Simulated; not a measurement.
# Sc5W: a trial structure relaxed, part 2 of 2

The task: take a trial cell of Sc5W to zero force and stress.

DFT PBE, scalar-relativistic, plane waves, PAW. The steps go on from the part before.

**4. Spin check on a coarse mesh**

input.yaml

```yaml
crystal:
  lattice:
    - [0.0, 4.8516529799, 4.8516529799]
    - [4.8516529799, 0.0, 4.8516529799]
    - [4.8516529799, 4.8516529799, 0.0]
  atoms:
    - { symbol: Sc, position: [0.6379316079, 0.0862051763, 0.6379316079], spin: 1.0 }
    - { symbol: Sc, position: [0.6379316079, 0.6379316079, 0.6379316079], spin: 1.0 }
    - { symbol: Sc, position: [0.0862051763, 0.6379316079, 0.6379316079], spin: 1.0 }
    - { symbol: Sc, position: [0.6379316079, 0.6379316079, 0.0862051763], spin: 1.0 }
    - { symbol: Sc, position: [0.25, 0.25, 0.25], spin: 1.0 }
    - { symbol: W, position: [0.5, 0.5, 0.5] }
basis:
  ecutwfc: 420
kpoints:
  mp_grid: { grid: [4, 4, 4] }
hamiltonian:
  xc: pbe
scf:
  occupations: { method: gaussian, width: 0.1 }
  lower_state_search: "off"
output:
  forces: true
  stress: true
  eigenvalues: true
  populations: true
magnetization:
  spin_polarized: true
```

The run is started by

```sh
dft run input.yaml --threads 1 --pin off --max-ram 2560MiB --backend cpu --events-out ev --progress --plain --runs-dir out
```

The program printed, shortened:

```text
[...]
SCF converged after 21 iterations
Magnetization: 0.8929 μB (34.9465 up, 34.0535 down)
Absolute magnetization: 1.1008 μB (∫|ρ↑−ρ↓|, with the PAW one-centre terms)
Spin contamination: 0.1114 ħ² per cell (⟨S²⟩ above its minimum at these occupations)
Per-site moments (μB) at R_I (Å): [(0.018456863502583812, 0.9562426382506444), (0.018456863502583933, 0.9562426382506447), (0.018456863502583864, 0.9562426382506444), (0.01845686350258392, 0.9562426382506444), (0.6209892345707433, 1.6773271715379134), (-0.020281545183549902, 0.9562426382506444)]
Free energy (F): -21054.452472 eV
[...]
E sigma→0 (E₀):  -21054.433515 eV
Entropy (-TS):   -0.037914 eV (-6.319 meV/atom)
Fermi energy:    5.257633 eV
[...]
--- Forces (eV/Å), atoms counted from 1 ---
  atom   1  Sc    -0.00801332     0.00801332    -0.00801332
  atom   2  Sc     0.00801332     0.00801332     0.00801332
  atom   3  Sc     0.00801332    -0.00801332    -0.00801332
  atom   4  Sc    -0.00801332    -0.00801332     0.00801332
  atom   5  Sc    -0.00000000     0.00000000     0.00000000
  atom   6  W      0.00000000     0.00000000     0.00000000
[...]
--- Stress (GPa, compression-positive) ---
        0.090465      -0.000000      -0.000000
       -0.000000       0.090465       0.000000
       -0.000000       0.000000       0.090465
  P = ⅓ Tr σ = 0.0905 GPa (0.905 kbar)
--- Band table (eV; the first three rows and the last of 16) ---
[...]
--- Löwdin populations: 6 sites ---
  site symbol       q [e]    m [muB]
     0     Sc     10.8535     0.0362
     1     Sc     10.8535     0.0362
     2     Sc     10.8535     0.0362
     3     Sc     10.8535     0.0362
     4     Sc     10.5412     0.7373
     5      W     14.4647    -0.0246
  spilling = 0.008407 (of n_electrons = 69.000000)
```

Wall time 26 s (1 thread of Arm Neoverse V2, shared host); peak memory 0.51 GiB.

Site by site:

| atom | moment in the atom's sphere (μB) | Löwdin electrons |
| --- | --- | --- |
| Sc1 | 0.02 | 10.85 |
| Sc2 | 0.02 | 10.85 |
| Sc3 | 0.02 | 10.85 |
| Sc4 | 0.02 | 10.85 |
| Sc5 | 0.62 | 10.54 |
| W6 | -0.02 | 14.46 |

The Löwdin counts miss 0.58 of the 69 electrons, which the atomic orbitals do not span, so they are no charges.

The same cell is solved with trial moments on Sc. The largest site moment that stays is 0.62 μB and the cell's total 0.89 μB. The workflow keeps spin only above 0.25 μB on a site, so spin is kept from here on.

**5. Final relaxation**

The end of the coarse run is made exact in the group found at a tolerance of 0.06 Å and reduced to its primitive cell.

input.yaml

```yaml
crystal:
  lattice:
    - [0.0, 4.8516529799, 4.8516529799]
    - [4.8516529799, 0.0, 4.8516529799]
    - [4.8516529799, 4.8516529799, 0.0]
  atoms:
    - { symbol: Sc, position: [0.6379316079, 0.0862051763, 0.6379316079] }
    - { symbol: Sc, position: [0.6379316079, 0.6379316079, 0.6379316079] }
    - { symbol: Sc, position: [0.0862051763, 0.6379316079, 0.6379316079] }
    - { symbol: Sc, position: [0.6379316079, 0.6379316079, 0.0862051763] }
    - { symbol: Sc, position: [0.25, 0.25, 0.25], spin: 0.68 }
    - { symbol: W, position: [0.5, 0.5, 0.5] }
basis:
  ecutwfc: 420
kpoints:
  mp_grid: { grid: [8, 8, 8] }
hamiltonian:
  xc: pbe
scf:
  occupations: { method: gaussian, width: 0.1 }
output:
  forces: true
  stress: true
  eigenvalues: true
  populations: true
magnetization:
  spin_polarized: true
relax:
  adjacent_minimum: "off"
  f_tol: 0.01
  max_steps: 80
  cell: { stress_tol: 0.05 }
```

The run is started by

```sh
dft run input.yaml --threads 1 --pin off --max-ram 2560MiB --backend cpu --events-out ev --progress --plain --runs-dir out
```

The program printed:

```text
Warning: RAYON_NUM_THREADS=1 ignored (pool sized by the plan → 1); use --threads N
[... 9 set-up lines as earlier in the session ...]
Crystal: 6 atoms, lattice volume = 228.402 Å³
Basis set: ecut = 420 eV, 4477 PW (Γ), exchange–correlation on 96×96×96 points (8 copies of the dense FFT grid, shifted against one another)
Bands: 42, of which v1, the nominal top of the filled ones, is band 35 counted from 1 (34 counted from 0)
[... 1 set-up line as earlier in the session ...]
Space group: F-43m (ITA 216), of the structure as read, at distance tolerance 6.1e-5 Å
Magnetic group: BNS 216.74 (UNI 1576), of the structure as read, at distance tolerance 6.1e-5 Å
k-points: 29 of 512 (time reversal used)
[... 5 set-up lines as earlier in the session ...]
Initial density: superposition of atomic densities (chi_scale 0.1, normalization cell, long waves kept (reshape's long-wave potential 0.00 eV rms))
Starting moments: Σ|m| = 0.68 μB on 1 of 6 sites
[... 2 set-up lines as earlier in the session ...]
SCF iter   1: F=—  HF=-21056.935405 eV  |F-HF|=—  |Δ(HF+E_count)|=         —  Δρ=3.18e-2 (↑3.18e-2 ↓2.54e-2)  dr2=2.27e1  dr2_m=1.30e-1  M=0.264 μB ∫|m|=0.279 μB  β_m=0.30  ethr=3.10e-3  ⟨swp⟩=7.9  Hψ=9344  notcnv=0
Mixer restart at iter 1: flushing history
preconditioner: auto → Kerker (q_TF=auto, 2.235 Å⁻¹)  [metal: Δε(μ)=0.011 eV  Ē_g=2.258 eV  σ=0.100 eV  W_gap=0.06  n_scr=50 (ndim 8)  ℏωp=11.3 eV  f_vac=0.065  D(μ)=9.04/eV (n_scr^D=64)]
spin=Collinear: Kerker preconditioning applied to the charge; magnetization (m = ρ↑ − ρ↓) channel mixes plain (no charge-response kernel on spin).
SCF iter   2: F=—  HF=-21055.527237 eV  |F-HF|=—  |Δ(HF+E_count)|=    1.41e0  Δρ=1.50e-2 (↑1.50e-2 ↓1.36e-2)  dr2=6.67e0  dr2_m=1.99e-2  M=0.492 μB ∫|m|=0.525 μB  β_m=0.43  ethr=3.10e-3  ⟨swp⟩=4.5  Hψ=4555  notcnv=0  defer=46
SCF iter   3: F=—  HF=-21054.517564 eV  |F-HF|=—  |Δ(HF+E_count)|=    1.01e0  Δρ=6.84e-3 (↑6.84e-3 ↓6.77e-3)  dr2=8.57e-1  dr2_m=1.34e-3  M=0.503 μB ∫|m|=0.543 μB  β_m=0.56  ethr=3.10e-3  ⟨swp⟩=5.7  Hψ=6805  notcnv=0  defer=47
SCF iter   4: F=—  HF=-21054.470624 eV  |F-HF|=—  |Δ(HF+E_count)|=   4.69e-2  Δρ=3.14e-3 (↑3.14e-3 ↓2.93e-3)  dr2=2.49e-1  dr2_m=2.93e-4  M=0.525 μB ∫|m|=0.575 μB  β_m=0.59  ethr=1.24e-3  ⟨swp⟩=4.5  Hψ=5160  notcnv=0  defer=39
SCF iter   5: F=—  HF=-21054.451115 eV  |F-HF|=—  |Δ(HF+E_count)|=         —  Δρ=1.80e-3 (↑1.78e-3 ↓1.80e-3)  dr2=4.10e-2  dr2_m=1.63e-3  M=0.616 μB ∫|m|=0.687 μB  β_m=0.59  ethr=3.61e-4  ⟨swp⟩=4.2  Hψ=4210  notcnv=0  defer=32
Mixer restart at iter 5: flushing history
SCF iter   6: F=—  HF=-21054.449415 eV  |F-HF|=—  |Δ(HF+E_count)|=   1.70e-3  Δρ=1.09e-3 (↑1.06e-3 ↓1.09e-3)  dr2=2.29e-2  dr2_m=1.03e-3  M=0.659 μB ∫|m|=0.740 μB  β_m=0.79  ethr=5.93e-5  ⟨swp⟩=2.4  Hψ=3264  notcnv=0  defer=30
SCF iter   7: F=—  HF=-21054.449647 eV  |F-HF|=—  |Δ(HF+E_count)|=   2.32e-4  Δρ=8.71e-4 (↑8.71e-4 ↓7.01e-4)  dr2=1.30e-2  dr2_m=4.98e-4  M=0.713 μB ∫|m|=0.812 μB  β_m=0.90  ethr=3.31e-5  ⟨swp⟩=2.0  Hψ=3084  notcnv=0  defer=30
SCF iter   8: F=—  HF=-21054.449200 eV  |F-HF|=—  |Δ(HF+E_count)|=   4.47e-4  Δρ=7.58e-4 (↑7.58e-4 ↓6.65e-4)  dr2=1.08e-2  dr2_m=2.94e-4  M=0.781 μB ∫|m|=0.897 μB  β_m=0.85  ethr=1.89e-5  ⟨swp⟩=2.1  Hψ=3071  notcnv=0  defer=30
SCF iter   9: F=—  HF=-21054.448853 eV  |F-HF|=—  |Δ(HF+E_count)|=   3.47e-4  Δρ=2.56e-4 (↑2.56e-4 ↓1.75e-4)  dr2=7.27e-4  dr2_m=4.36e-5  M=0.844 μB ∫|m|=0.979 μB  β_m=0.91  ethr=1.57e-5  ⟨swp⟩=2.2  Hψ=3094  notcnv=0  defer=30
SCF iter  10: F=—  HF=-21054.449253 eV  |F-HF|=—  |Δ(HF+E_count)|=   4.00e-4  Δρ=1.48e-4 (↑1.48e-4 ↓9.95e-5)  dr2=2.05e-4  dr2_m=1.49e-5  M=0.882 μB ∫|m|=1.026 μB  β_m=0.96  ethr=1.05e-6  ⟨swp⟩=2.5  Hψ=3230  notcnv=0  defer=30
SCF iter  11: F=—  HF=-21054.449426 eV  |F-HF|=—  |Δ(HF+E_count)|=   1.73e-4  Δρ=1.73e-4 (↑1.73e-4 ↓6.19e-5)  dr2=3.03e-4  dr2_m=7.86e-6  M=0.900 μB ∫|m|=1.048 μB  β_m=0.98  ethr=2.98e-7  ⟨swp⟩=3.1  Hψ=4282  notcnv=0  defer=30
SCF iter  12: F=—  HF=-21054.449468 eV  |F-HF|=—  |Δ(HF+E_count)|=   4.15e-5  Δρ=1.05e-4 (↑1.05e-4 ↓5.26e-5)  dr2=1.27e-4  dr2_m=3.27e-6  M=0.899 μB ∫|m|=1.047 μB  β_m=0.99  ethr=2.98e-7  ⟨swp⟩=2.3  Hψ=2710  notcnv=0  defer=30
SCF iter  13: F=—  HF=-21054.449467 eV  |F-HF|=—  |Δ(HF+E_count)|=   1.08e-6  Δρ=1.23e-5 (↑1.23e-5 ↓1.20e-5)  dr2=1.79e-6  dr2_m=7.54e-8  M=0.903 μB ∫|m|=1.051 μB  β_m=0.99  ethr=1.84e-7  ⟨swp⟩=2.0  Hψ=2753  notcnv=0  defer=30
SCF iter  14: F=—  HF=-21054.449454 eV  |F-HF|=—  |Δ(HF+E_count)|=   1.21e-5  Δρ=4.94e-6 (↑4.94e-6 ↓3.21e-6)  dr2=1.50e-7  dr2_m=9.38e-9  M=0.905 μB ∫|m|=1.054 μB  β_m=1.00  ethr=2.60e-9  ⟨swp⟩=3.1  Hψ=4127  notcnv=0  defer=30
SCF iter  15: F=—  HF=-21054.449455 eV  |F-HF|=—  |Δ(HF+E_count)|=   1.79e-7  Δρ=2.09e-6 (↑1.41e-6 ↓2.09e-6)  dr2=5.29e-8  dr2_m=2.31e-9  M=0.906 μB ∫|m|=1.054 μB  β_m=1.00  ethr=2.17e-10  ⟨swp⟩=3.0  Hψ=4638  notcnv=0  defer=30
SCF iter  16: F=—  HF=-21054.449455 eV  |F-HF|=—  |Δ(HF+E_count)|=   2.60e-8  Δρ=1.24e-6 (↑1.24e-6 ↓1.23e-6)  dr2=6.09e-9  dr2_m=2.60e-9  M=0.906 μB ∫|m|=1.054 μB  β_m=1.00  ethr=7.67e-11  ⟨swp⟩=2.4  Hψ=3126  notcnv=0  defer=30
SCF iter  17: F=—  HF=-21054.449455 eV  |F-HF|=—  |Δ(HF+E_count)|=   6.88e-9  Δρ=8.53e-7 (↑8.53e-7 ↓4.72e-7)  dr2=3.75e-9  dr2_m=6.72e-10  M=0.906 μB ∫|m|=1.055 μB  β_m=1.00  ethr=8.82e-12  ⟨swp⟩=9.0  Hψ=10760  notcnv=0
SCF iter  18: F=—  HF=-21054.449455 eV  |F-HF|=—  |Δ(HF+E_count)|=   1.91e-9  Δρ=9.85e-7 (↑9.85e-7 ↓4.12e-7)  dr2=7.49e-9  dr2_m=5.11e-10  M=0.907 μB ∫|m|=1.055 μB  β_m=0.93  ethr=5.43e-12  ⟨swp⟩=3.0  Hψ=5117  notcnv=0
SCF iter  19: F=-21054.449455 eV  HF=-21054.449455 eV  |F-HF|=7.28e-12  |Δ(HF+E_count)|=  5.75e-10  Δρ=8.39e-8 (↑5.45e-8 ↓8.39e-8)  dr2=1.10e-10  dr2_m=3.24e-12  M=0.907 μB ∫|m|=1.055 μB  ethr=5.43e-12  ⟨swp⟩=3.1  Hψ=5272  notcnv=0
SCF 1 converged in 19 iterations: F = -21054.449455 eV  dr2 = 1.10e-10
relax step   1: F+E_penalty+E_count = -21054.44945464 eV  Δ(F+E_penalty+E_count) = +0.000e0 eV  max|allowed force component| = 1.012e-2 eV/Å  Δτ_max = 0.0000 Å  P = +0.101 GPa  Ω = 228.402 Å³  (19 SCF iters, dr2 threshold 1.00e-7 eV, accepted)
[... 21 lines left out ...]
relax step   2: F+E_penalty+E_count = -21054.44959532 eV  Δ(F+E_penalty+E_count) = -1.407e-4 eV  max|allowed force component| = 1.118e-2 eV/Å  Δτ_max = 0.0008 Å  P = +0.031 GPa  Ω = 229.097 Å³  energy of the carried Pulay correction = -8.483e-5 eV  (12 SCF iters, dr2 threshold 2.55e-8 eV, accepted)
[... 18 lines left out ...]
relax step   3: F+E_penalty+E_count = -21054.44904522 eV  Δ(F+E_penalty+E_count) = +5.501e-4 eV  max|allowed force component| = 4.192e-2 eV/Å  Δτ_max = 0.0047 Å  P = -0.054 GPa  Ω = 229.341 Å³  energy of the carried Pulay correction = -1.144e-4 eV  (12 SCF iters, dr2 threshold 7.82e-9 eV, rejected (line search))
[... 21 lines left out ...]
relax step   4: F+E_penalty+E_count = -21054.44962484 eV  Δ(F+E_penalty+E_count) = -2.952e-5 eV  max|allowed force component| = 1.073e-4 eV/Å  Δτ_max = 0.0009 Å  P = +0.001 GPa  Ω = 229.270 Å³  energy of the carried Pulay correction = -1.058e-4 eV  (15 SCF iters, accepted)
[... 15 lines left out ...]
relax step   5: F+E_penalty+E_count = -21054.44972844 eV  Δ(F+E_penalty+E_count) = -1.036e-4 eV  max|allowed force component| = 1.076e-4 eV/Å  Δτ_max = 0.0000 Å  P = +0.001 GPa  Ω = 229.270 Å³  stress off target by 7.49e-4 GPa  SCF on the basis re-selected at this cell (its energy is not comparable with the rows above)  (9 SCF iters)
basis re-selected at this cell: Δ(F+E_penalty+E_count) = -1.036e-4 eV, ΔP = -0.000 GPa vs the last step (what re-selecting the basis moved, of the pressure what is left beyond the Pulay correction that the steps carried, after the strain that the cell walked since its last selection, with what the two solves' SCF thresholds leave and, on support functions, any second-order correction that the steps lacked; it is no measure of the basis error at this ecutwfc). This SCF's stress stands 7.49e-4 GPa from its target on what of the cell is left free (relax.cell.stress_tol is 5.00e-2 GPa) and its largest allowed force component is 1.08e-4 eV/Å (relax.f_tol is 1.00e-2 eV/Å): within both
SCF converged after 9 iterations
Magnetization: 0.9277 μB (34.9639 up, 34.0361 down)
Absolute magnetization: 1.0800 μB (∫|ρ↑−ρ↓|, with the PAW one-centre terms)
Spin contamination: 0.1024 ħ² per cell (⟨S²⟩ above its minimum at these occupations)
Per-site moments (μB) at R_I (Å): [(0.02070204499568406, 0.9574649978666849), (0.020702044995684166, 0.9574649978666852), (0.020702044995684097, 0.9574649978666849), (0.020702044995683982, 0.9574649978666849), (0.6202970550034667, 1.6794526313096714), (-0.02038448098333694, 0.9574649978666849)]
Free energy (F): -21054.449728 eV
Harris-Foulkes:  -21054.449728 eV  (|F-HF|=1.82e-11)
Internal energy: -21054.404758 eV  (E = F + TS)
E sigma→0 (E₀):  -21054.427243 eV
Entropy (-TS):   -0.044970 eV (-7.495 meV/atom)
Fermi energy:    5.230623 eV
--- Per-component energies (eV) ---
  E_band       = -1394.284379
  E_kinetic    = 1751.981494
  E_local      = -8223.066858  (includes V_loc(G=0)·N_el)
  E_nonlocal   = 432.700263
  E_hartree    = 3115.272732
  E_xc         = -780.269030
  E_vxc        = -873.667844  (∫ρ·V_xc dr)
  E_paw        = -13345.257649  (= ΣΔE_a)
  E_vpaw       = -712.777218  (= ΣTr[D̂ρ^β])
  E_aug_tail   = -0.000015  (compensation charges beyond the density's cutoff)
  E_ewald      = -4005.765695
  E_smearing   = -0.044970  (= −TS)
  E_closure    = 0.000000  (closes the sum)
  Σ components = -21054.449728   (vs F -21054.449728, Δ=0.00e0)
--- Forces (eV/Å), atoms counted from 1 ---
  atom   1  Sc    -0.00010760     0.00010760    -0.00010760
  atom   2  Sc     0.00010760     0.00010760     0.00010760
  atom   3  Sc     0.00010760    -0.00010760    -0.00010760
  atom   4  Sc    -0.00010760    -0.00010760     0.00010760
  atom   5  Sc     0.00000000     0.00000000     0.00000000
  atom   6  W      0.00000000     0.00000000     0.00000000
  max |Σ_I F_I| component: 1.61e-17 eV/Å
--- Stress (GPa, compression-positive) ---
        0.000749      -0.000000      -0.000000
       -0.000000       0.000749       0.000000
       -0.000000      -0.000000       0.000749
  P = ⅓ Tr σ = 0.0007 GPa (0.007 kbar)
--- Band table (eV; the first three rows and the last of 58) ---
  k-point 0 ↑: bands = ["-67.4744", "-46.0369", "-44.4220", "-44.3973", "-44.3973", "-44.3973", "-32.0232", "-32.0232", "-32.0232", "-24.6053", "-24.6053", "-24.6053", "-23.2387", "-23.1477", "-23.1477", "-23.1404", "-23.1404", "-23.1404", "-23.0344", "-23.0344", "-23.0344", "-22.8384", "-22.8384", "-22.8384", "0.9588", "3.4294", "3.4294", "3.7350", "3.7350", "3.7350", "3.9885", "4.8494", "4.8494", "4.8494", "5.2398", "5.2398", "5.5692", "5.5692", "5.5692", "5.6447", "5.9143", "5.9143"]
[... 3 lines left out ...]
--- Relaxed structure (4 steps of the walk, 3 accepted, 1 SCFs on fresh bases) ---
  F+E_penalty+E_count = -21054.44972844 eV   max|allowed force component| = 1.076e-4 eV/Å   (the final SCF, on the basis selected at the relaxed cell)
  cell:  # Å, volume = 229.2699 Å³
    - [-3.8157609301757383e-34, 4.857792883760252, 4.857792883760252]
    - [4.857792883760252, 3.02826134992378e-34, 4.857792883760252]
    - [4.857792883760252, 4.857792883760252, 7.423019655537342e-34]
  atoms:
    - { symbol: Sc, position: [0.637933366532218, 0.08619990040334602, 0.637933366532218] }
    - { symbol: Sc, position: [0.637933366532218, 0.637933366532218, 0.637933366532218] }
    - { symbol: Sc, position: [0.08619990040334602, 0.637933366532218, 0.637933366532218] }
    - { symbol: Sc, position: [0.637933366532218, 0.637933366532218, 0.08619990040334602] }
    - { symbol: Sc, position: [0.25, 0.25, 0.25] }
    - { symbol: W, position: [0.5, 0.5, 0.5] }
--- Löwdin populations: 6 sites ---
  site symbol       q [e]    m [muB]
     0     Sc     10.8542     0.0418
     1     Sc     10.8542     0.0418
     2     Sc     10.8542     0.0418
     3     Sc     10.8542     0.0418
     4     Sc     10.5370     0.7363
     5      W     14.4663    -0.0166
  spilling = 0.008404 (of n_electrons = 69.000000)
```

It took 6 min on 1 thread of Arm Neoverse V2, shared host; peak memory 0.8 GiB.

Relaxation path:

| step | E - E(step 1) (eV/cell) | largest force component (eV/Å) | pressure (GPa) | volume (Å³) |
| --- | --- | --- | --- | --- |
| 1 | 0.0000 | 0.0101 | 0.10 | 228.40 |
| 2 | -0.0001 | 0.0112 | 0.03 | 229.10 |
| 3 | 0.0004 | 0.0419 | -0.05 | 229.34 |
| 4 | -0.0002 | 0.0001 | 0.00 | 229.27 |
| 5 | -0.0003 | 0.0001 | 0.00 | 229.27 |

Step 1 is the start. Step 5 repeats the geometry before it on a plane-wave basis chosen anew for that cell, so its energy need not be comparable with the rows above. Step 3 was tried and not accepted.

Lengths and angles in the start's conventional setting:

|  | before | after | change |
| --- | --- | --- | --- |
| a (Å) | 9.703 | 9.716 | +0.1 % |
| b (Å) | 9.703 | 9.716 | +0.1 % |
| c (Å) | 9.703 | 9.716 | +0.1 % |
| volume (Å³/atom) | 38.07 | 38.21 | +0.4 % |
| shortest distance (Å) | 2.318 | 2.321 | +0.1 % |
| space group (0.01 Å) | F-43m | F-43m | same |

Forces and stress were held to the start's 24 operations: a distortion of lower symmetry was not tested.

Per atom:

| atom | moment in the atom's sphere (μB) | Löwdin electrons |
| --- | --- | --- |
| Sc1 | 0.02 | 10.85 |
| Sc2 | 0.02 | 10.85 |
| Sc3 | 0.02 | 10.85 |
| Sc4 | 0.02 | 10.85 |
| Sc5 | 0.62 | 10.54 |
| W6 | -0.02 | 14.47 |

The Löwdin counts miss 0.58 of the 69 electrons, which the atomic orbitals do not span, so they are no charges.

**6. What came out**

This closing draws on all 2 parts. Changes of volume or cell count from the first structure of part 1.

```
                              quantity                                                                      value
symmetry at the end (tolerance 0.05 Å)                                                space group F-43m (No. 216)
                     conventional cell  a = 9.716 Å, b = 9.716 Å, c = 9.716 Å, α = 90.00°, β = 90.00°, γ = 90.00°
                                volume                                                              38.21 Å³/atom
              energy over the elements                                                              +1.57 eV/atom
                       gap on the mesh                                                               none (metal)
                          total moment                                                               0.93 μB/cell
```

In words: The space group F-43m (No. 216) is kept, and the volume per atom grows by 84.0 % from the first guess. The formation energy is positive, so the separate elements lie lower. No finished test with a distortion of lower symmetry is shown, so the end may be a saddle point. The runs treat W without spin-orbit coupling. Other magnetic orders were not searched.
